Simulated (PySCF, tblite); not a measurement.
# C₄H₁₂GeOSi: geometry, infrared bands and NMR shifts

Aim: predict the infrared bands and NMR shifts of C₄H₁₂GeOSi (`C[CH2][GeH2][O][C@@H]1C[SiH2]1`).

Programs: tblite 0.8.0 and PySCF 2.14.0, with density-fitted response routines of our own. Each step states its level of theory. These are calculated values for one molecule in the gas phase, unless marked as measured. Atoms are numbered from 0 throughout.

## 1. Starting geometry

19 atoms, charge 0, multiplicity 1; geometry from: force field or distance geometry start.

Bonds of the start (Å): C0–C1 1.52, C1–Ge2 1.93, Ge2–O3 1.77, O3–C4 1.39, C4–C5 1.51, C5–Si6 1.86, Si6–C4 1.86, C0–H7 1.10, C0–H8 1.11, C0–H9 1.14, C1–H10 1.13, C1–H11 1.13, Ge2–H12 1.55, Ge2–H13 1.57, C4–H14 1.11, C5–H15 1.12, C5–H16 1.10, Si6–H17 1.46, Si6–H18 1.47.

## 2. Geometry optimisation with GFN2-xTB

What the job is given:

```
{"job": {"kind": "relax", "xc": "GFN2-xTB", "basis": "xTB"}, "charge": 0, "multiplicity": 1}
C     -2.566300     0.369200     0.921600
C     -1.729100    -0.843400     0.566400
Ge    -0.919800    -0.636900    -1.176900
O      0.841700    -0.582500    -0.993400
C      1.287600     0.311200    -0.028500
C      2.534100     1.121200    -0.307500
Si     2.795400    -0.267300     0.902400
H     -2.164100     0.813700     1.842000
H     -2.528200     1.032100     0.029900
H     -3.636600     0.002000     1.065500
H     -2.424600    -1.737000     0.587700
H     -0.968200    -1.024000     1.381400
H     -1.509600     0.655300    -1.807600
H     -1.385400    -1.849100    -2.061000
H      0.509100     0.906700     0.489700
H      2.624000     2.120500     0.185800
H      2.944300     1.044900    -1.329200
H      2.850600     0.074500     2.321300
H      3.435200    -1.501700     0.433100
```

Started as:

```
$ OMP_NUM_THREADS=1 python probes_run.py task.json out
```

This one command runs all jobs of the session in turn.

Log:

```text
step      E/eV     max force
  0    -607.50613    2.164
  1    -607.73683    0.863
  2    -607.82228    0.586
  3    -607.87966    0.554
  4    -607.93164    0.564
  5    -607.96359    0.472
  6    -607.98760    0.371
  7    -608.00593    0.384
  8    -608.02183    0.325
  9    -608.03545    0.284
 10    -608.04924    0.263
 11    -608.06177    0.370
 12    -608.07227    0.351
 13    -608.07973    0.212
 14    -608.08449    0.140
 15    -608.08808    0.155
 16    -608.09143    0.194
 17    -608.09457    0.157
 18    -608.09719    0.111
 19    -608.09918    0.099
 20    -608.10085    0.120
 21    -608.10251    0.106
 22    -608.10424    0.137
 23    -608.10598    0.127
 24    -608.10750    0.090
 25    -608.10865    0.088
 26    -608.10961    0.089
 27    -608.11059    0.110
 28    -608.11158    0.096
 29    -608.11251    0.072
 30    -608.11328    0.074
 31    -608.11400    0.071
 32    -608.11477    0.072
 33    -608.11553    0.057
 34    -608.11614    0.054
 35    -608.11659    0.055
 36    -608.11700    0.057
 37    -608.11747    0.055
 38    -608.11800    0.055
 39    -608.11857    0.057
 40    -608.11923    0.063
 41    -608.12012    0.077
 42    -608.12132    0.094
 43    -608.12277    0.096
 44    -608.12417    0.084
 45    -608.12525    0.068
 46    -608.12603    0.063
 47    -608.12661    0.057
 48    -608.12704    0.043
 49    -608.12738    0.037
 50    -608.12770    0.040
 51    -608.12801    0.042
 52    -608.12833    0.045
 53    -608.12866    0.043
 54    -608.12902    0.045
 55    -608.12942    0.051
 56    -608.12980    0.048
 57    -608.13008    0.036
 58    -608.13028    0.035
 59    -608.13049    0.033
 60    -608.13079    0.050
 61    -608.13117    0.057
 62    -608.13152    0.044
 63    -608.13176    0.045
 64    -608.13196    0.039
 65    -608.13216    0.046
 66    -608.13241    0.060
 67    -608.13275    0.052
 68    -608.13333    0.063
 69    -608.13389    0.072
 70    -608.13464    0.083
 71    -608.13535    0.068
 72    -608.13601    0.067
 73    -608.13670    0.065
 74    -608.13768    0.086
 75    -608.13826    0.158
 76    -608.14055    0.141
 77    -608.14345    0.143
 78    -608.14990    0.257
 79    -608.15608    0.238
 80    -608.16271    0.284
 81    -608.17074    0.250
 82    -608.17506    0.229
 83    -608.18067    0.203
 84    -608.18880    0.242
 85    -608.19594    0.253
 86    -608.20348    0.230
 87    -608.21034    0.226
 88    -608.21609    0.134
 89    -608.21998    0.128
 90    -608.22279    0.112
 91    -608.22495    0.103
 92    -608.22882    0.117
 93    -608.23160    0.134
 94    -608.23565    0.137
 95    -608.23846    0.118
 96    -608.24030    0.118
 97    -608.24221    0.085
 98    -608.24460    0.106
 99    -608.24614    0.087
100    -608.24703    0.093
101    -608.24772    0.060
102    -608.24870    0.086
103    -608.24971    0.097
104    -608.25088    0.081
105    -608.25175    0.052
106    -608.25239    0.064
107    -608.25298    0.047
108    -608.25362    0.048
109    -608.25419    0.040
110    -608.25453    0.040
111    -608.25475    0.039
112    -608.25491    0.030
113    -608.25505    0.023
114    -608.25518    0.025
115    -608.25532    0.027
116    -608.25549    0.033
117    -608.25569    0.037
118    -608.25592    0.032
119    -608.25613    0.026
120    -608.25629    0.024
121    -608.25643    0.030
122    -608.25663    0.041
123    -608.25692    0.046
124    -608.25733    0.042
125    -608.25784    0.044
126    -608.25835    0.046
127    -608.25884    0.047
128    -608.25929    0.049
129    -608.25975    0.044
130    -608.26023    0.055
131    -608.26068    0.051
132    -608.26104    0.041
133    -608.26126    0.046
134    -608.26151    0.036
135    -608.26173    0.029
136    -608.26194    0.029
137    -608.26213    0.038
138    -608.26238    0.038
139    -608.26267    0.041
140    -608.26300    0.038
141    -608.26333    0.036
142    -608.26362    0.040
143    -608.26386    0.044
144    -608.26405    0.043
145    -608.26428    0.045
146    -608.26468    0.049
147    -608.26537    0.082
148    -608.26632    0.110
149    -608.26759    0.118
150    -608.26894    0.074
151    -608.27012    0.061
152    -608.27106    0.067
153    -608.27199    0.079
154    -608.27044    0.197
155    -608.27335    0.133
156    -608.27394    0.069
157    -608.27466    0.042
158    -608.27574    0.053
159    -608.27610    0.041
160    -608.27653    0.032
161    -608.27686    0.032
162    -608.27712    0.028
163    -608.27731    0.023
164    -608.27744    0.024
165    -608.27752    0.023
166    -608.27759    0.020
167    -608.27767    0.022
168    -608.27776    0.028
169    -608.27787    0.032
170    -608.27802    0.031
171    -608.27822    0.039
172    -608.27844    0.032
173    -608.27865    0.031
174    -608.27882    0.029
175    -608.27896    0.027
176    -608.27911    0.032
177    -608.27928    0.027
178    -608.27943    0.025
179    -608.27955    0.032
180    -608.27963    0.027
181    -608.27974    0.023
182    -608.27987    0.025
183    -608.28005    0.031
184    -608.28033    0.034
185    -608.28076    0.042
186    -608.28137    0.059
187    -608.28217    0.073
188    -608.28322    0.101
189    -608.28464    0.118
190    -608.28495    0.137
191    -608.28700    0.105
192    -608.28810    0.079
193    -608.28968    0.087
194    -608.29039    0.063
195    -608.29135    0.048
196    -608.29224    0.080
197    -608.29278    0.057
198    -608.29353    0.070
199    -608.29443    0.091
200    -608.29512    0.061
201    -608.29574    0.083
202    -608.29631    0.057
203    -608.29670    0.064
204    -608.29713    0.054
205    -608.29763    0.074
206    -608.29849    0.082
207    -608.29900    0.087
208    -608.29959    0.069
209    -608.30027    0.063
210    -608.30129    0.072
211    -608.30193    0.059
212    -608.30238    0.076
213    -608.30279    0.071
214    -608.30332    0.054
215    -608.30423    0.074
216    -608.30533    0.092
217    -608.30648    0.080
218    -608.30635    0.139
219    -608.30777    0.077
220    -608.30841    0.065
221    -608.31034    0.066
222    -608.31126    0.066
223    -608.31206    0.056
224    -608.31273    0.061
225    -608.31328    0.052
226    -608.31363    0.058
227    -608.31394    0.071
228    -608.31434    0.043
229    -608.31470    0.032
230    -608.31494    0.041
231    -608.31518    0.043
232    -608.31547    0.041
233    -608.31575    0.036
234    -608.31600    0.034
235    -608.31621    0.032
236    -608.31642    0.041
237    -608.31667    0.052
238    -608.31696    0.043
239    -608.31733    0.057
240    -608.31770    0.042
241    -608.31808    0.044
242    -608.31838    0.046
243    -608.31881    0.044
244    -608.31913    0.040
245    -608.31933    0.029
246    -608.31942    0.025
247    -608.31951    0.026
248    -608.31966    0.033
249    -608.31979    0.034
250    -608.31992    0.025
251    -608.32000    0.021
252    -608.32008    0.015
253    -608.32017    0.024
254    -608.32029    0.027
255    -608.32041    0.026
256    -608.32051    0.025
257    -608.32058    0.017
258    -608.32063    0.015
259    -608.32068    0.017
260    -608.32073    0.016
261    -608.32077    0.017
262    -608.32080    0.013
263    -608.32084    0.017
264    -608.32088    0.021
265    -608.32094    0.016
266    -608.32101    0.026
267    -608.32108    0.034
268    -608.32115    0.031
269    -608.32124    0.023
270    -608.32132    0.019
271    -608.32139    0.019
272    -608.32143    0.015
273    -608.32147    0.013
274    -608.32150    0.010
275    -608.32153    0.011
276    -608.32155    0.009
```

Run time: 3.7 s. Hardware: 1 thread of Arm Neoverse N1, shared host.

The steps of the relaxation: (not every step is listed)

| step | energy from step 0 (eV) | largest force (eV/Å) |
| --- | --- | --- |
| 0 | 0.0000 | 2.1642 |
| 1 | -0.2307 | 0.8629 |
| 2 | -0.3161 | 0.5863 |
| 3 | -0.3735 | 0.5541 |
| 4 | -0.4255 | 0.5638 |
| 5 | -0.4575 | 0.4716 |
| 6 | -0.4815 | 0.3706 |
| 7 | -0.4998 | 0.3839 |
| 8 | -0.5157 | 0.3251 |
| 34 | -0.6100 | 0.0537 |
| 60 | -0.6247 | 0.0497 |
| 86 | -0.6974 | 0.2303 |
| 112 | -0.7488 | 0.0302 |
| 138 | -0.7563 | 0.0381 |
| 164 | -0.7713 | 0.0239 |
| 190 | -0.7788 | 0.1371 |
| 216 | -0.7992 | 0.0924 |
| 242 | -0.8123 | 0.0460 |
| 268 | -0.8150 | 0.0307 |
| 271 | -0.8153 | 0.0194 |
| 272 | -0.8153 | 0.0146 |
| 273 | -0.8153 | 0.0132 |
| 274 | -0.8154 | 0.0105 |
| 275 | -0.8154 | 0.0112 |
| 276 | -0.8154 | 0.0085 |

Close pairs (by a distance rule), those that changed most:

| bond | before (Å) | after (Å) | change (Å) |
| --- | --- | --- | --- |
| Ge2–H13 | 1.571 | 1.503 | -0.068 |
| C1–Ge2 | 1.933 | 1.996 | +0.063 |
| C0–H9 | 1.141 | 1.090 | -0.051 |
| C1–H10 | 1.133 | 1.090 | -0.043 |
| C1–H11 | 1.130 | 1.092 | -0.038 |
| C5–H15 | 1.118 | 1.082 | -0.036 |
| C4–Si6 | 1.864 | 1.896 | +0.032 |
| Ge2–H12 | 1.554 | 1.523 | -0.031 |

The next job starts from the end point, and lists it.

## 3. Vibrational analysis with GFN2-xTB

What the job is given:

```
{"job": {"kind": "ir", "xc": "GFN2-xTB", "basis": "xTB"}, "charge": 0, "multiplicity": 1}
C     -2.233048     0.776828     0.495633
C     -2.240833    -0.681101     0.055465
Ge    -0.597239    -1.205928    -0.948029
O      0.835610    -1.319193     0.062437
C      1.449359    -0.361850     0.870612
C      1.479920     1.095290     0.407606
Si     3.169702     0.268088     0.384009
H     -1.401188     0.968656     1.170879
H     -2.129886     1.436397    -0.365338
H     -3.158433     1.030463     1.011775
H     -3.108197    -0.870580    -0.576898
H     -2.331528    -1.332983     0.926573
H     -0.326877    -0.259858    -2.111118
H     -0.587020    -2.620361    -1.455048
H      1.190223    -0.506266     1.918195
H      1.229496     1.829509     1.162135
H      0.965207     1.281386    -0.526985
H      4.094540     0.624618     1.444108
H      3.690387    -0.143865    -0.903144
```

Log:

```text
mode    cm-1     km/mol
  1     -11.4      1.01
  2      45.5      0.48
  3      61.6      0.61
  4     123.6      1.40
  5     151.9      3.68
  6     204.7      3.56
  7     218.1      0.89
  8     255.0      7.52
  9     362.0      6.74
 10     421.3     30.53
 11     452.9     35.00
 12     473.0     22.43
 13     516.0    138.49
 14     522.0    116.06
 15     540.8     42.48
 16     635.7     25.82
 17     664.5    134.19
 18     691.4     87.25
 19     713.0    151.90
 20     729.9      9.04
 21     738.0    166.60
 22     751.1     49.72
 23     806.7    245.38
 24     910.3     89.49
 25     955.3    138.55
 26     962.7      9.90
 27    1004.3      9.41
 28    1037.6     14.39
 29    1066.1      8.60
 30    1101.0      8.58
 31    1160.1     67.94
 32    1230.1      4.54
 33    1252.4      4.26
 34    1284.8     15.23
 35    1411.8      0.14
 36    1416.1      4.16
 37    1460.9      0.23
 38    1500.4      3.80
 39    1503.2      3.12
 40    1815.7    383.54
 41    1984.5    458.20
 42    2362.4    224.07
 43    2394.0    328.87
 44    2932.0     55.17
 45    2954.8     37.79
 46    2977.5     26.86
 47    3003.4     59.74
 48    3009.0     45.39
 49    3023.5     29.17
 50    3031.9     20.56
 51    3051.2     38.10
```

It took 1.3 s on 1 thread of Arm Neoverse N1, shared host.

The strongest bands and the atoms that carry them (share of the mass-weighted mode):

| cm⁻¹ | km/mol | atoms |
| --- | --- | --- |
| 713 | 151.9 | H18 45 %, H17 41 % |
| 738 | 166.6 | H12 20 %, H10 15 %, H11 15 %, C1 10 % |
| 807 | 245.4 | H12 49 %, H13 48 % |
| 955 | 138.6 | H14 35 %, C4 22 %, H15 14 %, C5 10 % |
| 1816 | 383.5 | H12 95 % |
| 1984 | 458.2 | H13 95 % |
| 2362 | 224.1 | H17 92 % |
| 2394 | 328.9 | H18 92 % |

(Continued in part 2 of 2.)
